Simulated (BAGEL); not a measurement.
# BGeH5 (SMILES [BH2][GeH3]): a chain of runs

Wanted: a single-point energy (HF/6-31G*), then the energy (NEVPT2(2,2)/6-31G*), then the energy (CASPT2(2,2)/6-31G*) of BGeH5. 

Program for the calculation: BAGEL 1.2.2.

2 further runs of the same task are left out: 2 set aside as unsound or not needed.

## (1) The molecule

The species is BGeH5 (7 atoms), meant as a singlet with charge 0. SMILES: `[BH2][GeH3]`. The Ge2–H5 distance was set to 2.930 Å, away from the relaxed value. At this shape a bond of the SMILES string is far longer than usual.

Bond lengths: B1–Ge2 2.057 Å, B1–H3 1.195 Å, B1–H4 1.194 Å, Ge2–H6 1.542 Å, Ge2–H7 1.538 Å. Angles: B1–Ge2–H6 109.7°, B1–Ge2–H7 114.9°, Ge2–B1–H3 119.1°, Ge2–B1–H4 122.6°, H6–Ge2–H7 107.9°, H3–B1–H4 118.3°.

## (2) The energy at HF/6-31G(d) (density fitting with svp-jkfit, spherical functions) (run 1)

Contents of calc.json:

```json
{ "bagel": [

{
  "title": "molecule",
  "basis": "6-31gs.json",
  "df_basis": "svp-jkfit",
  "angstrom": true,
  "geometry": [
    { "atom": "B", "xyz": [       0.592482,      -1.430033,       1.508982 ] },
    { "atom": "Ge", "xyz": [       0.633882,       0.575867,       1.057482 ] },
    { "atom": "H", "xyz": [      -0.459418,      -1.994833,       1.553682 ] },
    { "atom": "H", "xyz": [       1.582682,      -2.059533,       1.729482 ] },
    { "atom": "H", "xyz": [      -0.601100,       1.019700,      -1.562200 ] },
    { "atom": "H", "xyz": [      -0.214818,       1.355967,       2.081582 ] },
    { "atom": "H", "xyz": [       2.037482,       1.203467,       1.030582 ] }
  ]
},

{
  "title": "hf"
},

{
  "title": "print",
  "file": "orbitals.molden",
  "orbitals": true
}

]}
```

The basis set 6-31G* is read from a file made from the Basis Set Exchange's data (not shown).

Started as:

```sh
$ BAGEL_NUM_THREADS=1 BAGEL calc.json > calc.out
```

Log:

```text
* using 1 threads per process

  ===============================================================
  ===============================================================

  *** Geometry ***

  { "atom" : "B", "xyz" : [      1.119629,     -2.702371,      2.851563 ] },
  { "atom" : "Ge", "xyz" : [      1.197863,      1.088231,      1.998351 ] },
  { "atom" : "H", "xyz" : [     -0.868174,     -3.769688,      2.936033 ] },
  { "atom" : "H", "xyz" : [      2.990836,     -3.891953,      3.268247 ] },
  { "atom" : "H", "xyz" : [     -1.135914,      1.926954,     -2.952130 ] },
  { "atom" : "H", "xyz" : [     -0.405947,      2.562406,      3.933620 ] },
  { "atom" : "H", "xyz" : [      3.850283,      2.274223,      1.947518 ] },

  Number of auxiliary basis functions:      431

  Since a DF basis is specified, we compute 2- and 3-index integrals:
    o Being stored without compression. Storage requirement is 0.011 GB

  Number of basis functions:       56
  Number of electrons      :       42

    * METHOD: MOLECULE                             0.18

  *** RHF ***

  === Nuclear Repulsion ===
    89.1948485304

      * DIIS with orbital gradients will be used.

  === RHF iteration (6-31gs.json) ===
      0      -2102.43265972          0.00908259           0.04
      1      -2102.46859444          0.00293732           0.04
      2      -2102.47233706          0.00152175           0.04
      3      -2102.47284285          0.00022088           0.04
      4      -2102.47287603          0.00007488           0.04
      5      -2102.47288117          0.00001629           0.04
      6      -2102.47288142          0.00000502           0.03
      7      -2102.47288144          0.00000155           0.03
      8      -2102.47288144          0.00000070           0.03
      9      -2102.47288144          0.00000022           0.04
     10      -2102.47288144          0.00000007           0.04
     11      -2102.47288144          0.00000003           0.04
     12      -2102.47288144          0.00000001           0.04
    * SCF iteration converged.

    * Permanent dipole moment:
           (   -0.487997,     0.469734,    -1.093202) a.u.

    * METHOD: HF                                   0.65

    * METHOD: PRINT                                0.01

  ===============================================================
```

It took 0.97 s on 1 thread of Arm Neoverse V1, shared host; peak memory 0.15 GiB.

## (3) A single-point energy at NEVPT2(2,2)/6-31G(d) (density fitting with svp-jkfit, spherical functions) (run 2)

Contents of input.json:

```json
{ "bagel" : [

{
  "title" : "molecule",
  "basis" : "6-31gs.json",
  "df_basis" : "svp-jkfit",
  "angstrom" : true,
  "geometry" : [
    { "atom" : "B", "xyz" : [       0.592482,      -1.430033,       1.508982 ] },
    { "atom" : "Ge", "xyz" : [       0.633882,       0.575867,       1.057482 ] },
    { "atom" : "H", "xyz" : [      -0.459418,      -1.994833,       1.553682 ] },
    { "atom" : "H", "xyz" : [       1.582682,      -2.059533,       1.729482 ] },
    { "atom" : "H", "xyz" : [      -0.601100,       1.019700,      -1.562200 ] },
    { "atom" : "H", "xyz" : [      -0.214818,       1.355967,       2.081582 ] },
    { "atom" : "H", "xyz" : [       2.037482,       1.203467,       1.030582 ] }
  ]
},

{
  "title" : "hf"
},

{
  "title" : "nevpt2",
  "nstate" : 1,
  "nact" : 2,
  "nclosed" : 20,
  "active" : [21, 22],
  "maxiter" : 200,
  "natocc" : true,
  "ncore" : 10
},

{
  "title" : "print",
  "file" : "orbitals.molden",
  "orbitals" : true
}

]}
```

The basis set 6-31G* is read from a file made from the Basis Set Exchange's data (not shown).

Started as:

```sh
$ BAGEL_NUM_THREADS=1 BAGEL input.json > input.out
```

Log:

```text
* using 1 threads per process

  ===============================================================
  ===============================================================

  *** Geometry ***

  { "atom" : "B", "xyz" : [      1.119629,     -2.702371,      2.851563 ] },
  { "atom" : "Ge", "xyz" : [      1.197863,      1.088231,      1.998351 ] },
  { "atom" : "H", "xyz" : [     -0.868174,     -3.769688,      2.936033 ] },
  { "atom" : "H", "xyz" : [      2.990836,     -3.891953,      3.268247 ] },
  { "atom" : "H", "xyz" : [     -1.135914,      1.926954,     -2.952130 ] },
  { "atom" : "H", "xyz" : [     -0.405947,      2.562406,      3.933620 ] },
  { "atom" : "H", "xyz" : [      3.850283,      2.274223,      1.947518 ] },

  Number of auxiliary basis functions:      431

  Since a DF basis is specified, we compute 2- and 3-index integrals:
    o Being stored without compression. Storage requirement is 0.011 GB

  Number of basis functions:       56
  Number of electrons      :       42

    * METHOD: MOLECULE                             0.18

  *** RHF ***

  === Nuclear Repulsion ===
    89.1948485304

      * DIIS with orbital gradients will be used.

  === RHF iteration (6-31gs.json) ===
      0      -2102.43265972          0.00908259           0.04
      1      -2102.46859444          0.00293732           0.03
      2      -2102.47233706          0.00152175           0.03
      3      -2102.47284285          0.00022088           0.03
      4      -2102.47287603          0.00007488           0.03
      5      -2102.47288117          0.00001629           0.03
      6      -2102.47288142          0.00000502           0.03
      7      -2102.47288144          0.00000155           0.03
      8      -2102.47288144          0.00000070           0.03
      9      -2102.47288144          0.00000022           0.04
     10      -2102.47288144          0.00000007           0.04
     11      -2102.47288144          0.00000003           0.04
     12      -2102.47288144          0.00000001           0.04
    * SCF iteration converged.

    * Permanent dipole moment:
           (   -0.487997,     0.469734,    -1.093202) a.u.

    * METHOD: HF                                   0.63

    * freezing 10 orbitals
  ---------------------------
      CASSCF calculation
  ---------------------------

    ==== Active orbitals : =====
         Orbital 21
         Orbital 22
    ============================

    * nstate   :      1
    * nclosed  :     20
    * nact     :      2
    * nvirt    :     34
  === CASSCF iteration (6-31gs.json) ===

    * Using the second-order algorithm

      0  0     -2102.50280883     5.87e-03      0.02

      1  0     -2102.53282386     1.84e-03      0.18

      2  0     -2102.53444298     4.91e-04      0.18

      3  0     -2102.53450452     1.41e-04      0.18

      4  0     -2102.53450895     3.84e-05      0.18

      5  0     -2102.53450927     1.04e-05      0.18

      6  0     -2102.53450929     2.79e-06      0.18

      7  0     -2102.53450929     7.50e-07      0.18

      8  0     -2102.53450929     2.02e-07      0.18

      9  0     -2102.53450929     5.42e-08      0.17

     10  0     -2102.53450929     1.46e-08      0.16

     11  0     -2102.53450929     3.92e-09      0.15

    * Second-order optimization converged. *

     guess   0:   closed 1.                   open ..

  === FCI iteration ===

      0  0     -2102.46568503     7.33e-02      0.00
      1  0     -2102.53178426     1.46e-02      0.00
      2  0 *   -2102.53450929     9.35e-16      0.00

     * ci vector, state   0, <S^2> = 0.0000
       2.     0.9042713873
       .2    -0.4269581457

  === DF-NEVPT2 calculation ===

    * 3-index integral transformation done
    * assembly done

      NEVPT2 correlation energy:   -0.3061304888      0.05

          (+0)     -0.2793537651
          (+0)'    -0.0046763582
          (+1)     -0.0058078255
          (+1)'    -0.0000000000
          (+2)     -0.0002049064
          (-1)     -0.0156820965
          (-1)'     0.0000000000
          (-2)     -0.0004055371

      NEVPT2 total energy:       -2102.8406397829

    * METHOD: NEVPT2                               2.14

    * METHOD: PRINT                                0.01

  ===============================================================
```

Wall time 3.3 s (1 thread of Arm Neoverse V1, shared host); peak memory 0.15 GiB.

## (4) A single-point energy at CASPT2(2,2)/6-31G(d) (density fitting with svp-jkfit, spherical functions) (run 3)

Contents of input.json:

```json
{ "bagel": [

{
  "title": "molecule",
  "basis": "6-31gs.json",
  "df_basis": "svp-jkfit",
  "angstrom": true,
  "geometry": [
    { "atom": "B", "xyz": [    0.592482,   -1.430033,    1.508982 ] },
    { "atom": "Ge", "xyz": [    0.633882,    0.575867,    1.057482 ] },
    { "atom": "H", "xyz": [   -0.459418,   -1.994833,    1.553682 ] },
    { "atom": "H", "xyz": [    1.582682,   -2.059533,    1.729482 ] },
    { "atom": "H", "xyz": [   -0.601100,    1.019700,   -1.562200 ] },
    { "atom": "H", "xyz": [   -0.214818,    1.355967,    2.081582 ] },
    { "atom": "H", "xyz": [    2.037482,    1.203467,    1.030582 ] }
  ]
},
{ "title": "hf" },
{ "title": "casscf", "nstate": 1, "nact": 2, "nclosed": 20, "active": [21, 22], "maxiter": 200, "natocc": true },
{ "title": "print", "file": "orbitals.molden", "orbitals": true },
{ "title": "smith", "method": "caspt2", "ms": true, "xms": true, "sssr": true, "shift": 0.2, "shift_imag": true, "ncore": 10 }

]}
```

The basis set 6-31G* is read from a file made from the Basis Set Exchange's data (not shown).

Started as:

```sh
$ BAGEL_NUM_THREADS=1 BAGEL input.json > input.out
```

Log:

```text
* using 1 threads per process

  ===============================================================
  ===============================================================

  *** Geometry ***

  { "atom" : "B", "xyz" : [      1.119629,     -2.702371,      2.851563 ] },
  { "atom" : "Ge", "xyz" : [      1.197863,      1.088231,      1.998351 ] },
  { "atom" : "H", "xyz" : [     -0.868174,     -3.769688,      2.936033 ] },
  { "atom" : "H", "xyz" : [      2.990836,     -3.891953,      3.268247 ] },
  { "atom" : "H", "xyz" : [     -1.135914,      1.926954,     -2.952130 ] },
  { "atom" : "H", "xyz" : [     -0.405947,      2.562406,      3.933620 ] },
  { "atom" : "H", "xyz" : [      3.850283,      2.274223,      1.947518 ] },

  Number of auxiliary basis functions:      431

  Since a DF basis is specified, we compute 2- and 3-index integrals:
    o Being stored without compression. Storage requirement is 0.011 GB

  Number of basis functions:       56
  Number of electrons      :       42

    * METHOD: MOLECULE                             0.18

  *** RHF ***

[... 11 lines left out ...]
    * SCF iteration converged.
[... 1 line left out ...]
    * Permanent dipole moment:
[... 27 lines left out ...]
    * Second-order optimization converged. *
[... 9 lines left out ...]
     * ci vector, state   0, <S^2> = 0.0000
[... 16 lines left out ...]
    * Zeroth order energy : state  0       -0.4556530710

    * CASPT2 iteration is performed using orthogonal basis

      -------------------------------------------  CASPT2 iteration  ---------------------------------------------------
       #      aibj      arbs      arbi      airj      risj      airs      arst      rist         Etot      error   time
      ------------------------------------------------------------------------------------------------------------------

       0  -0.27840  -0.00055  -0.01654  -0.00629  -0.00032  -0.00443  -0.00000  -0.00000   -0.3065310  0.0006194   0.02
       1  -0.27842  -0.00056  -0.01656  -0.00631  -0.00033  -0.00448  -0.00000  -0.00000   -0.3066610  0.0000907   0.02
       2  -0.27842  -0.00056  -0.01656  -0.00632  -0.00033  -0.00448  -0.00000  -0.00000   -0.3066638  0.0000115   0.02
       3  -0.27842  -0.00056  -0.01656  -0.00631  -0.00033  -0.00449  -0.00000  -0.00000   -0.3066638  0.0000017   0.02
       4  -0.27842  -0.00056  -0.01656  -0.00631  -0.00033  -0.00449   0.00000  -0.00000   -0.3066638  0.0000002   0.02

      ------------------------------------------------------------------------------------------------------------------

    * CASPT2 energy : state  0    -2102.8427795389
        w/o shift correction      -2102.8411731146
        reference weight              0.9198020727

    * METHOD: SMITH                                0.21

  ===============================================================
```

It took 3.3 s on 1 thread of Arm Neoverse V1, shared host; peak memory 0.15 GiB.

## (5) Outcome

```
                               quantity           value
         run 1, HF/6-31G*: total energy  -2102.47288 Eh
        run 1, HF/6-31G*: dipole moment          3.27 D
          run 1, HF/6-31G*: HOMO energy        -8.33 eV
          run 1, HF/6-31G*: LUMO energy        -0.41 eV
        run 1, HF/6-31G*: HOMO–LUMO gap         7.92 eV
run 2, NEVPT2(2,2)/6-31G*: total energy  -2102.84064 Eh
run 3, CASPT2(2,2)/6-31G*: total energy  -2102.84278 Eh
```

One bond (run 1, HF/6-31G*) is far stretched, which a spin-restricted single reference describes badly; a broken-symmetry solution may lie lower.
